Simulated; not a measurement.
# Ga2N3: a trial structure relaxed

Where does Ga2N3 go from the start given, Ga3Ni2 type (P-3m1, No. 164)?

Computed with an electronic-structure code (DFT PBE, scalar-relativistic, plane waves, PAW, unless a step's input says otherwise).

3 further runs of the same task are left out: 3 set aside as unsound or not needed.

## (1) The starting structure

It takes space group P-3m1 (No. 164, trigonal). The conventional cell has a = 3.725 Å, b = 3.725 Å, c = 4.498 Å, α = 90.00°, β = 90.00°, γ = 120.00°. Around Ga (site symmetry 3m) lie 8 N at 2.19 to 2.40 Å and 3 Ga at 2.48 Å. N (site symmetry -3m) is surrounded by 6 Ga at 2.24 Å. N (site symmetry 3m) has 5 Ga at 2.19 to 2.40 Å as nearest neighbours.

As a file:

```
CELL_PARAMETERS angstrom
3.72542 0.00000 0.00000
-1.86271 3.22631 0.00000
0.00000 0.00000 4.49810
ATOMIC_POSITIONS crystal
Ga 0.33333 0.66667 0.13800
Ga 0.66667 0.33333 0.86200
N 0.00000 0.00000 0.00000
N 0.33333 0.66667 0.62500
N 0.66667 0.33333 0.37500
```

## (2) Quick check of gap, pressure and forces

File input.yaml:

```yaml
crystal:
  lattice:
    - [3.7254221529, 0.0, 0.0]
    - [-1.8627110765, 3.2263102242, 0.0]
    - [0.0, 0.0, 4.4981036908]
  atoms:
    - { symbol: Ga, position: [0.3333333333, 0.6666666667, 0.138] }
    - { symbol: Ga, position: [0.6666666667, 0.3333333333, 0.862] }
    - { symbol: "N", position: [0.0, 0.0, 0.0] }
    - { symbol: "N", position: [0.3333333333, 0.6666666667, 0.625] }
    - { symbol: "N", position: [0.6666666667, 0.3333333333, 0.375] }
basis:
  ecutwfc: 420
kpoints:
  mp_grid: { grid: [6, 6, 4] }
hamiltonian:
  xc: pbe
scf:
  occupations: { method: gaussian, width: 0.1 }
  lower_state_search: "off"
output:
  forces: true
  stress: true
  eigenvalues: true
```

Run with:

```
dft run input.yaml --threads 1 --pin off --max-ram 2560MiB --backend cpu --events-out ev --progress --plain --runs-dir out
```

Output (excerpt; [...] marks lines left out):

```text
Warning: RAYON_NUM_THREADS=1 ignored (pool sized by the plan → 1); use --threads N
[...]
Pseudopotentials: kind: paw
Pseudopotential: Ga, paw, valence charge 13, recommended cutoff 420 eV (normal), Ga.paw
Pseudopotential: N, paw, valence charge 5, recommended cutoff 420 eV (normal), N.paw
Functional definition: PBE
[...]
Crystal: 5 atoms, lattice volume = 54.064 Å³
Basis set: ecut = 420 eV, 1059 PW (Γ), exchange–correlation on 50×50×64 points (8 copies of the dense FFT grid, shifted against one another)
Bands: 26, of which v1, the nominal top of the filled ones, is band 21 counted from 1 (20 counted from 0)
Symmetry: 12 space group operations
Space group: P-3m1 (ITA 164), of the structure as read, at distance tolerance 3.8e-5 Å
[...]
SCF converged after 7 iterations
Free energy (F): -8709.571684 eV
[...]
E sigma→0 (E₀):  -8709.566349 eV
Entropy (-TS):   -0.010668 eV (-2.134 meV/atom)
Fermi energy:    10.033111 eV
[...]
--- Forces (eV/Å), atoms counted from 1 ---
  atom   1  Ga    -0.00000000    -0.00000000     3.81309122
  atom   2  Ga     0.00000000     0.00000000    -3.81309122
  atom   3  N     -0.00000000    -0.00000000     0.00000000
  atom   4  N      0.00000000     0.00000000     0.68684590
  atom   5  N     -0.00000000     0.00000000    -0.68684590
[...]
--- Stress (GPa, compression-positive) ---
        2.136928      -0.000000       0.000000
        0.000000       2.136928      -0.000000
        0.000000      -0.000000      -9.570807
  P = ⅓ Tr σ = -1.7657 GPa (-17.657 kbar)
--- Band table (eV; the first three rows and the last of 24) ---
[... band rows left out ...]
[...]
```

It took 1.9 s on 1 thread of Intel Xeon Platinum 8488C (Sapphire Rapids), shared host; peak memory 0.36 GiB.

Read-out: pressure -1.8 GPa, largest force 3.81 eV/Å, gap on this mesh none (metal). With stress or forces this large, a rough relaxation on a coarse mesh goes ahead of the careful one.

(Continued in part 2 of 3.)
